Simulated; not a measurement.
# RbCrCl3: one candidate structure, part 3 of 4

Aim: relax RbCrCl3 from this start, tetragonal perovskite type (P4mm, No. 99), and see where it ends.

DFT PBE, scalar-relativistic, plane waves, PAW. Earlier steps stand in the parts before.

### Step 4. Relaxing cell and atoms

File input.yaml:

```yaml
crystal:
  lattice:
    - [5.0167781331, 0.0, 0.0]
    - [0.0, 5.0167781331, 0.0]
    - [0.0, 0.0, 5.0167781331]
  atoms:
    - { symbol: Rb, position: [0.0, 0.0, 0.0] }
    - { symbol: Cr, position: [0.5, 0.5, 0.5], spin: 3.84 }
    - { symbol: Cl, position: [0.5, 0.5, 0.0] }
    - { symbol: Cl, position: [0.0, 0.5, 0.5] }
    - { symbol: Cl, position: [0.5, 0.0, 0.5] }
basis:
  ecutwfc: 420
kpoints:
  mp_grid: { grid: [8, 8, 8] }
hamiltonian:
  xc: pbe
scf:
  occupations: { method: gaussian, width: 0.1 }
output:
  forces: true
  stress: true
  eigenvalues: true
  populations: true
magnetization:
  spin_polarized: true
relax:
  adjacent_minimum: "off"
  f_tol: 0.01
  max_steps: 80
  cell: { stress_tol: 0.05 }
```

Run with:

```sh
> dft run input.yaml --threads 1 --pin off --max-ram 2560MiB --backend cpu --events-out ev --progress --plain --runs-dir out
```

The program printed:

```text
Warning: RAYON_NUM_THREADS=1 ignored (pool sized by the plan → 1); use --threads N
Engine: dft, x86_64-unknown-linux-gnu
Pseudopotentials: kind: paw
Pseudopotential: Rb, paw, valence charge 9, recommended cutoff 420 eV (normal), Rb.paw
Pseudopotential: Cr, paw, valence charge 14, recommended cutoff 420 eV (normal), Cr.paw
Pseudopotential: Cl, paw, valence charge 7, recommended cutoff 420 eV (normal), Cl.paw
Functional definition: PBE
  parameter kappa = 0.804
  parameter beta = 0.06672455060314922
  exchange = pbe_x(kappa = kappa, mu = beta*pi^2/3)
  correlation = pbe_c(beta = beta)
Crystal: 5 atoms, lattice volume = 126.263 Å³
Basis set: ecut = 420 eV, 2517 PW (Γ), exchange–correlation on 72×72×72 points (8 copies of the dense FFT grid, shifted against one another)
Bands: 29, of which v1, the nominal top of the filled ones, is band 22 counted from 1 (21 counted from 0)
Symmetry: 48 space group operations
Space group: Pm-3m (ITA 221), of the structure as read, at distance tolerance 5.0e-5 Å
Magnetic group: BNS 221.92 (UNI 1594), of the structure as read, at distance tolerance 5.0e-5 Å
k-points: 35 of 512
Non-local potential: Rb, projectors of the file, l = 0: 3, l = 1: 2, l = 2: 2
Non-local potential: Cr, projectors of the file, l = 0: 3, l = 1: 2, l = 2: 3, l = 3: 1
Non-local potential: Cl, projectors of the file, l = 0: 2, l = 1: 2, l = 2: 2
PAW form: soft (Blöchl's): semilocal exchange-correlation on the pseudo side does not see the compensation charge
PAW one-centre angular grid: Rb, 110 points (default); XC on 64 Gauss nodes
PAW one-centre angular grid: Cr, 590 points (default); XC on 64 Gauss nodes
PAW one-centre angular grid: Cl, 110 points (default); XC on 64 Gauss nodes
Initial density: superposition of atomic densities (chi_scale 0.1, normalization cell, long waves kept (reshape's long-wave potential 0.00 eV rms))
Starting moments: Σ|m| = 3.84 μB on 1 of 5 sites
Initial wavefunctions: pseudopotential atomic-orbital guess
Functional: x = pbe(κ = 0.804, μ = 0.2195149727645171), c = pbe(β = 0.06672455060314922)
SCF iter   1: F=—  HF=-9891.944829 eV  |F-HF|=—  |Δ(HF+E_count)|=         —  Δρ=4.36e-2 (↑4.36e-2 ↓1.75e-2)  dr2=4.35e0  dr2_m=5.03e-1  M=4.000 μB ∫|m|=4.148 μB  β_m=0.30  ethr=3.10e-3  ⟨swp⟩=7.7  Hψ=9264  notcnv=0
Mixer restart at iter 1: flushing history
preconditioner: auto → Kerker (q_TF=auto, 2.289 Å⁻¹)  [metal: Δε(μ)=0.070 eV  Ē_g=10.391 eV  σ=0.100 eV  W_gap=0.34  n_scr=26 (ndim 8)  ℏωp=19.3 eV  f_vac=0.001  D(μ)=0.70/eV (n_scr^D=0)]
spin=Collinear: Kerker preconditioning applied to the charge; magnetization (m = ρ↑ − ρ↓) channel mixes plain (no charge-response kernel on spin).
SCF iter   2: F=—  HF=-9891.088979 eV  |F-HF|=—  |Δ(HF+E_count)|=   8.56e-1  Δρ=2.18e-2 (↑2.18e-2 ↓1.26e-2)  dr2=1.57e0  dr2_m=1.58e-1  M=4.000 μB ∫|m|=4.138 μB  β_m=0.45  ethr=3.10e-3  ⟨swp⟩=3.4  Hψ=3896  notcnv=0  defer=160
SCF iter   3: F=—  HF=-9890.685651 eV  |F-HF|=—  |Δ(HF+E_count)|=   4.03e-1  Δρ=6.43e-3 (↑6.43e-3 ↓6.10e-3)  dr2=4.03e-1  dr2_m=1.34e-2  M=4.000 μB ∫|m|=4.142 μB  β_m=0.65  ethr=3.10e-3  ⟨swp⟩=3.1  Hψ=3784  notcnv=0  defer=160
SCF iter   4: F=—  HF=-9890.585660 eV  |F-HF|=—  |Δ(HF+E_count)|=   1.00e-1  Δρ=3.04e-3 (↑3.04e-3 ↓2.69e-3)  dr2=1.13e-1  dr2_m=2.05e-4  M=4.000 μB ∫|m|=4.150 μB  β_m=0.83  ethr=9.17e-4  ⟨swp⟩=2.7  Hψ=3713  notcnv=0  defer=160
SCF iter   5: F=—  HF=-9890.543891 eV  |F-HF|=—  |Δ(HF+E_count)|=         —  Δρ=1.56e-3 (↑1.56e-3 ↓9.91e-4)  dr2=1.37e-2  dr2_m=1.98e-4  M=4.000 μB ∫|m|=4.159 μB  β_m=0.83  ethr=2.58e-4  ⟨swp⟩=2.5  Hψ=3376  notcnv=0  defer=160
Mixer restart at iter 5: flushing history
SCF iter   6: F=—  HF=-9890.545769 eV  |F-HF|=—  |Δ(HF+E_count)|=   1.88e-3  Δρ=7.07e-4 (↑7.07e-4 ↓5.42e-4)  dr2=5.61e-3  dr2_m=9.29e-5  M=4.000 μB ∫|m|=4.157 μB  β_m=0.91  ethr=3.11e-5  ⟨swp⟩=2.5  Hψ=3499  notcnv=0  defer=156
SCF iter   7: F=—  HF=-9890.545127 eV  |F-HF|=—  |Δ(HF+E_count)|=   6.42e-4  Δρ=8.08e-4 (↑8.08e-4 ↓3.69e-4)  dr2=2.71e-3  dr2_m=9.23e-5  M=4.000 μB ∫|m|=4.160 μB  β_m=0.87  ethr=1.27e-5  ⟨swp⟩=2.2  Hψ=3711  notcnv=0  defer=157
SCF iter   8: F=—  HF=-9890.544286 eV  |F-HF|=—  |Δ(HF+E_count)|=   8.41e-4  Δρ=3.28e-4 (↑3.28e-4 ↓1.67e-4)  dr2=4.94e-4  dr2_m=1.08e-5  M=4.000 μB ∫|m|=4.159 μB  β_m=0.93  ethr=6.15e-6  ⟨swp⟩=2.1  Hψ=3754  notcnv=0  defer=155
SCF iter   9: F=—  HF=-9890.544163 eV  |F-HF|=—  |Δ(HF+E_count)|=   1.23e-4  Δρ=1.14e-4 (↑1.14e-4 ↓3.76e-5)  dr2=2.06e-5  dr2_m=3.28e-6  M=4.000 μB ∫|m|=4.160 μB  β_m=0.97  ethr=1.12e-6  ⟨swp⟩=2.4  Hψ=3296  notcnv=0  defer=155
SCF iter  10: F=—  HF=-9890.544667 eV  |F-HF|=—  |Δ(HF+E_count)|=   5.04e-4  Δρ=2.47e-5 (↑2.47e-5 ↓1.34e-5)  dr2=1.30e-6  dr2_m=1.24e-7  M=4.000 μB ∫|m|=4.160 μB  β_m=0.98  ethr=4.69e-8  ⟨swp⟩=2.0  Hψ=3579  notcnv=0  defer=155
SCF iter  11: F=—  HF=-9890.544669 eV  |F-HF|=—  |Δ(HF+E_count)|=   1.40e-6  Δρ=7.80e-6 (↑7.80e-6 ↓3.80e-6)  dr2=2.13e-7  dr2_m=9.39e-9  M=4.000 μB ∫|m|=4.160 μB  β_m=0.99  ethr=2.95e-9  ⟨swp⟩=2.0  Hψ=3548  notcnv=0  defer=155
iter 12 did not close the SCF: its close was put off until two iterations running show no level that it waits for move by more than its bar (scf_convergence_deferred on its scf_iter line)
SCF iter  12: F=-9890.544669 eV  HF=-9890.544669 eV  |F-HF|=2.27e-8  |Δ(HF+E_count)|=   1.67e-7  Δρ=1.28e-6 (↑1.28e-6 ↓1.22e-6)  dr2=1.27e-8  dr2_m=7.28e-11  M=4.000 μB ∫|m|=4.160 μB  β_m=1.00  ethr=2.27e-10  ⟨swp⟩=9.1  Hψ=10197  notcnv=0
iter 13 did not close the SCF: its close was put off until two iterations running show no level that it waits for move by more than its bar (scf_convergence_deferred on its scf_iter line)
SCF iter  13: F=-9890.544669 eV  HF=-9890.544669 eV  |F-HF|=3.87e-10  |Δ(HF+E_count)|=   2.64e-8  Δρ=3.49e-7 (↑3.49e-7 ↓2.29e-7)  dr2=4.82e-10  dr2_m=1.39e-11  M=4.000 μB ∫|m|=4.160 μB  β_m=1.00  ethr=2.88e-11  ⟨swp⟩=1.3  Hψ=5768  notcnv=0
SCF iter  14: F=-9890.544669 eV  HF=-9890.544669 eV  |F-HF|=2.55e-11  |Δ(HF+E_count)|=  5.64e-10  Δρ=6.71e-8 (↑6.71e-8 ↓5.38e-8)  dr2=1.26e-11  dr2_m=5.95e-13  M=4.000 μB ∫|m|=4.160 μB  ethr=1.10e-12  ⟨swp⟩=1.1  Hψ=5401  notcnv=0
SCF 1 converged in 14 iterations: F = -9890.544669 eV  dr2 = 1.26e-11
relax step   1: F+E_penalty+E_count = -9890.54466900 eV  Δ(F+E_penalty+E_count) = +0.000e0 eV  max|allowed force component| = 5.277e-29 eV/Å  Δτ_max = 0.0000 Å  P = -0.085 GPa  Ω = 126.263 Å³  (14 SCF iters, dr2 threshold 1.00e-7 eV, accepted)
Crystal: 5 atoms, lattice volume = 126.067 Å³
Initial density: handed on by an earlier stage of this run
Starting moments: Σ|m| = 3.84 μB on 1 of 5 sites; this step starts from the density that it was given
Initial wavefunctions: those handed on with the density
iter 1 solved again at ethr=8.98e-9 eV; its pass at ethr=3.10e-3 eV (dr2=3.95e-6 eV) is discarded
SCF iter   1: F=—  HF=-9890.544746 eV  |F-HF|=—  |Δ(HF+E_count)|=         —  Δρ=4.22e-5 (↑3.54e-5 ↓4.22e-5)  dr2=2.55e-6  dr2_m=1.42e-6  M=4.000 μB ∫|m|=4.159 μB  β_m=0.65  ethr=8.98e-9  ⟨swp⟩=2.0  Hψ=10054  notcnv=0
preconditioner: auto → Kerker (q_TF=auto, 2.145 Å⁻¹)  [metal: Δε(μ)=0.069 eV  Ē_g=10.974 eV  σ=0.100 eV  W_gap=0.36  n_scr=18 (ndim 8)  ℏωp=19.3 eV  f_vac=0.028  D(μ)=0.82/eV (n_scr^D=0)]
spin=Collinear: Kerker preconditioning applied to the charge; magnetization (m = ρ↑ − ρ↓) channel mixes plain (no charge-response kernel on spin).
SCF iter   2: F=—  HF=-9890.544749 eV  |F-HF|=—  |Δ(HF+E_count)|=   3.41e-6  Δρ=2.02e-5 (↑1.64e-5 ↓2.02e-5)  dr2=1.23e-6  dr2_m=2.74e-7  M=4.000 μB ∫|m|=4.159 μB  β_m=0.65  ethr=5.80e-9  ⟨swp⟩=2.7  Hψ=2853  notcnv=0
SCF iter   3: F=—  HF=-9890.544751 eV  |F-HF|=—  |Δ(HF+E_count)|=   1.24e-6  Δρ=6.63e-6 (↑6.63e-6 ↓4.93e-6)  dr2=2.47e-7  dr2_m=5.57e-9  M=4.000 μB ∫|m|=4.159 μB  β_m=0.82  ethr=2.79e-9  ⟨swp⟩=2.1  Hψ=3037  notcnv=0
SCF iter   4: F=—  HF=-9890.544751 eV  |F-HF|=—  |Δ(HF+E_count)|=   7.16e-8  Δρ=5.36e-6 (↑5.36e-6 ↓1.86e-6)  dr2=4.54e-8  dr2_m=4.40e-9  M=4.000 μB ∫|m|=4.159 μB  β_m=0.71  ethr=5.61e-10  ⟨swp⟩=2.3  Hψ=3340  notcnv=0
SCF iter   5: F=—  HF=-9890.544751 eV  |F-HF|=—  |Δ(HF+E_count)|=   2.20e-8  Δρ=1.20e-6 (↑1.19e-6 ↓1.20e-6)  dr2=7.32e-9  dr2_m=8.95e-11  M=4.000 μB ∫|m|=4.159 μB  β_m=0.85  ethr=1.03e-10  ⟨swp⟩=2.0  Hψ=3014  notcnv=0
SCF iter   6: F=-9890.544751 eV  HF=-9890.544751 eV  |F-HF|=2.53e-10  |Δ(HF+E_count)|=   2.91e-8  Δρ=4.07e-7 (↑4.07e-7 ↓3.38e-7)  dr2=8.14e-10  dr2_m=4.55e-11  M=4.000 μB ∫|m|=4.159 μB  ethr=1.66e-11  ⟨swp⟩=2.0  Hψ=7162  notcnv=0
SCF 2 converged in 6 iterations: F = -9890.544751 eV  dr2 = 8.14e-10
relax step   2: F+E_penalty+E_count = -9890.54475062 eV  Δ(F+E_penalty+E_count) = -8.162e-5 eV  max|allowed force component| = 3.767e-30 eV/Å  Δτ_max = 0.0000 Å  P = -0.030 GPa  Ω = 126.067 Å³  energy of the carried Pulay correction = +1.122e-5 eV  (6 SCF iters, dr2 threshold 1.82e-8 eV, accepted)
Initial wavefunctions: pseudopotential atomic-orbital guess (no wavefunctions were taken with the density)
iter 1 solved again at ethr=2.99e-7 eV; its pass at ethr=3.10e-3 eV (dr2=1.32e-4 eV) is discarded
SCF iter   1: F=—  HF=-9890.544741 eV  |F-HF|=—  |Δ(HF+E_count)|=         —  Δρ=7.78e-7 (↑6.78e-7 ↓7.78e-7)  dr2=1.71e-9  dr2_m=7.43e-11  M=4.000 μB ∫|m|=4.159 μB  β_m=0.65  ethr=2.99e-7  ⟨swp⟩=3.3  Hψ=14792  notcnv=0
eigensolver tolerance schedule: the retry pair's looser diagonalisation over-reported the residual by 77241.23 of it (diagonalisation noise at an unbounded share of the residual, at the tolerance the schedule requests for it); recorded, not acted on — ethr = c·dr2/N_el stays at c = 1.0e-1
spin=Collinear: Kerker preconditioning applied to the charge; magnetization (m = ρ↑ − ρ↓) channel mixes plain (no charge-response kernel on spin).
SCF iter   2: F=—  HF=-9890.544742 eV  |F-HF|=—  |Δ(HF+E_count)|=   1.45e-6  Δρ=4.65e-7 (↑4.64e-7 ↓4.65e-7)  dr2=7.63e-10  dr2_m=2.99e-11  M=4.000 μB ∫|m|=4.159 μB  β_m=0.51  ethr=3.88e-12  ⟨swp⟩=3.8  Hψ=5975  notcnv=0
SCF iter   3: F=—  HF=-9890.544742 eV  |F-HF|=—  |Δ(HF+E_count)|=  1.13e-10  Δρ=2.75e-7 (↑2.61e-7 ↓2.75e-7)  dr2=3.52e-10  dr2_m=6.95e-12  M=4.000 μB ∫|m|=4.159 μB  β_m=0.76  ethr=1.73e-12  ⟨swp⟩=1.0  Hψ=2030  notcnv=0
SCF iter   4: F=—  HF=-9890.544742 eV  |F-HF|=—  |Δ(HF+E_count)|=  1.96e-10  Δρ=1.35e-7 (↑1.35e-7 ↓8.19e-8)  dr2=6.16e-11  dr2_m=1.59e-12  M=4.000 μB ∫|m|=4.159 μB  β_m=0.72  ethr=1.00e-12  ⟨swp⟩=2.1  Hψ=3187  notcnv=0
SCF iter   5: F=-9890.544742 eV  HF=-9890.544742 eV  |F-HF|=3.64e-12  |Δ(HF+E_count)|=    0.00e0  Δρ=5.85e-8 (↑4.77e-8 ↓5.85e-8)  dr2=1.36e-11  dr2_m=4.75e-13  M=4.000 μB ∫|m|=4.159 μB  ethr=1.00e-12  ⟨swp⟩=4.5  Hψ=6456  notcnv=0
SCF 3 converged in 5 iterations: F = -9890.544742 eV  dr2 = 1.36e-11
relax step   3: F+E_penalty+E_count = -9890.54474229 eV  Δ(F+E_penalty+E_count) = +8.327e-6 eV  max|allowed force component| = 1.153e-29 eV/Å  Δτ_max = 0.0000 Å  P = -0.030 GPa  Ω = 126.067 Å³  stress off target by 3.03e-2 GPa  SCF on the basis re-selected at this cell (its energy is not comparable with the rows above)  (5 SCF iters)
basis re-selected at this cell: Δ(F+E_penalty+E_count) = +8.327e-6 eV, ΔP = -0.000 GPa vs the last step (what re-selecting the basis moved, of the pressure what is left beyond the Pulay correction that the steps carried, after the strain that the cell walked since its last selection, with what the two solves' SCF thresholds leave and, on support functions, any second-order correction that the steps lacked; it is no measure of the basis error at this ecutwfc). This SCF's stress stands 3.03e-2 GPa from its target on what of the cell is left free (relax.cell.stress_tol is 5.00e-2 GPa) and its largest allowed force component is 1.15e-29 eV/Å (relax.f_tol is 1.00e-2 eV/Å): within both
SCF converged after 5 iterations
Magnetization: 4.0000 μB (24.0000 up, 20.0000 down)
Absolute magnetization: 4.1567 μB (∫|ρ↑−ρ↓|, with the PAW one-centre terms)
Spin contamination: 0.0318 ħ² per cell (⟨S²⟩ above its minimum at these occupations)
Per-site moments (μB) at R_I (Å): [(0.0017040576834004531, 1.462546437288936), (3.493610445616165, 1.0341765036072323), (0.007282949334161736, 1.0341765036072323), (0.00728294933416123, 1.0341765036072323), (0.007282949334161423, 1.0341765036072323)]
Free energy (F): -9890.544742 eV
Harris-Foulkes:  -9890.544742 eV  (|F-HF|=3.64e-12)
Internal energy: -9890.540620 eV  (E = F + TS)
E sigma→0 (E₀):  -9890.542681 eV
Entropy (-TS):   -0.004123 eV (-0.825 meV/atom)
Fermi energy:    5.880796 eV
--- Per-component energies (eV) ---
  E_band       = -430.318220
  E_kinetic    = 1017.979347
  E_local      = -3572.275859  (includes V_loc(G=0)·N_el)
  E_nonlocal   = 344.280877
  E_hartree    = 1366.433991
  E_xc         = -590.148270
  E_vxc        = -679.034148  (∫ρ·V_xc dr)
  E_paw        = -5796.158381  (= ΣΔE_a)
  E_vpaw       = -274.137033  (= ΣTr[D̂ρ^β])
  E_aug_tail   = 0.000635  (compensation charges beyond the density's cutoff)
  E_ewald      = -2660.652961
  E_smearing   = -0.004123  (= −TS)
  E_closure    = 0.000000  (closes the sum)
  Σ components = -9890.544742   (vs F -9890.544742, Δ=0.00e0)
--- Forces (eV/Å), atoms counted from 1 ---
  atom   1  Rb     0.00000000     0.00000000     0.00000000
  atom   2  Cr    -0.00000000    -0.00000000     0.00000000
  atom   3  Cl     0.00000000    -0.00000000     0.00000000
  atom   4  Cl     0.00000000     0.00000000    -0.00000000
  atom   5  Cl     0.00000000     0.00000000     0.00000000
  max |Σ_I F_I| component: 6.02e-30 eV/Å
--- Stress (GPa, compression-positive) ---
       -0.030302       0.000000       0.000000
        0.000000      -0.030302       0.000000
        0.000000       0.000000      -0.030302
  P = ⅓ Tr σ = -0.0303 GPa (-0.303 kbar)
--- Band table (eV; the first three rows and the last of 70) ---
  k-point 0 ↑: bands = ["-67.0825", "-38.4681", "-38.4681", "-38.4681", "-20.8694", "-10.3461", "-9.5935", "-9.5935", "-4.9846", "-4.9846", "-4.9846", "0.6022", "0.6022", "0.6022", "2.5272", "2.5272", "2.5272", "2.8952", "2.8952", "2.8952", "4.1515", "4.1515", "4.1515", "4.9156", "4.9156", "8.0557", "9.2313", "10.2392", "10.2392"]
  k-point 1 ↑: bands = ["-67.0825", "-38.4681", "-38.4681", "-38.4681", "-20.8691", "-10.3222", "-9.6130", "-9.5923", "-4.9817", "-4.9817", "-4.9762", "0.5369", "0.6234", "0.6234", "2.4399", "2.4399", "2.4912", "2.6490", "2.8307", "2.8307", "4.1537", "4.2890", "4.2890", "4.9160", "5.1199", "8.3281", "9.4243", "10.3753", "10.4151"]
  k-point 2 ↑: bands = ["-67.0825", "-38.4683", "-38.4681", "-38.4681", "-20.8683", "-10.2587", "-9.6659", "-9.5893", "-4.9745", "-4.9745", "-4.9560", "0.3876", "0.6814", "0.6814", "2.2015", "2.2114", "2.2114", "2.4069", "2.7493", "2.7493", "4.1589", "4.5581", "4.5581", "4.9169", "5.4381", "9.1068", "9.9509", "10.7537", "10.8818"]
  k-point 34 ↓: bands = ["-63.2923", "-34.7339", "-34.7339", "-34.7339", "-20.8627", "-9.7324", "-9.7324", "-9.7324", "-5.0499", "-5.0499", "-5.0499", "-0.7672", "1.2536", "1.2536", "1.2536", "1.3949", "1.3949", "3.2990", "3.2990", "3.2990", "8.5873", "8.5873", "8.5873", "9.7342", "9.7342", "10.4927", "10.6718", "10.6718", "10.6718"]
--- Relaxed structure (2 steps of the walk, 2 accepted, 1 SCFs on fresh bases) ---
  F+E_penalty+E_count = -9890.54474229 eV   max|allowed force component| = 1.153e-29 eV/Å   (the final SCF, on the basis selected at the relaxed cell)
  cell:  # Å, volume = 126.0672 Å³
    - [5.0141891083987025, 0.0, -8.024708101613482e-36]
    - [0.0, 5.0141891083987025, 0.0]
    - [-8.024708101613482e-36, 0.0, 5.0141891083987025]
  atoms:
    - { symbol: Rb, position: [-9.747404349330916e-38, 1.4246206356714413e-37, -1.9994675588371107e-38] }
    - { symbol: Cr, position: [0.5, 0.5, 0.5] }
    - { symbol: Cl, position: [0.5, 0.5, 1.7495341139824766e-38] }
    - { symbol: Cl, position: [3.773995017305048e-37, 0.5, 0.5] }
    - { symbol: Cl, position: [0.5, 4.9986688970927754e-39, 0.5] }
--- Löwdin populations: 5 sites ---
  site symbol       q [e]    m [muB]
     0     Rb      8.2433     0.0118
     1     Cr     13.1133     3.8655
     2     Cl      7.4868     0.0169
     3     Cl      7.4868     0.0169
     4     Cl      7.4868     0.0169
  spilling = 0.004162 (of n_electrons = 44.000000)
```

Wall time 51 s (1 thread of Oxide Virtual Turin-like (Zen 5), shared host); peak memory 0.58 GiB.

Step by step:

```
step  E - E(step 1) (eV/cell)  largest force component (eV/Å)  pressure (GPa)  volume (Å³)
   1                   0.0000                          0.0000           -0.09       126.26
   2                  -0.0001                          0.0000           -0.03       126.07
   3                  -0.0001                          0.0000           -0.03       126.07
```

Step 1 is the start. Step 3 repeats the geometry before it on a plane-wave basis chosen anew for that cell, so its energy need not be comparable with the rows above.

|  | before | after | change |
| --- | --- | --- | --- |
| a (Å) | 5.017 | 5.014 | -0.1 % |
| b (Å) | 5.017 | 5.014 | -0.1 % |
| c (Å) | 5.017 | 5.014 | -0.1 % |
| volume (Å³/atom) | 25.25 | 25.21 | -0.2 % |
| shortest distance (Å) | 2.508 | 2.507 | -0.1 % |
| space group (0.01 Å) | Pm-3m | Pm-3m | same |

The run keeps the 48 symmetry operations of the start, so it could not have lowered the symmetry.

Per atom:

```
atom  moment in the atom's sphere (μB)  Löwdin electrons
 Rb1                              0.00              8.24
 Cr2                              3.49             13.11
 Cl3                              0.01              7.49
 Cl4                              0.01              7.49
 Cl5                              0.01              7.49
```

The Löwdin counts miss 0.18 of the 44 electrons, which the atomic orbitals do not span, so they are no charges.

[end of part 3 of 4]
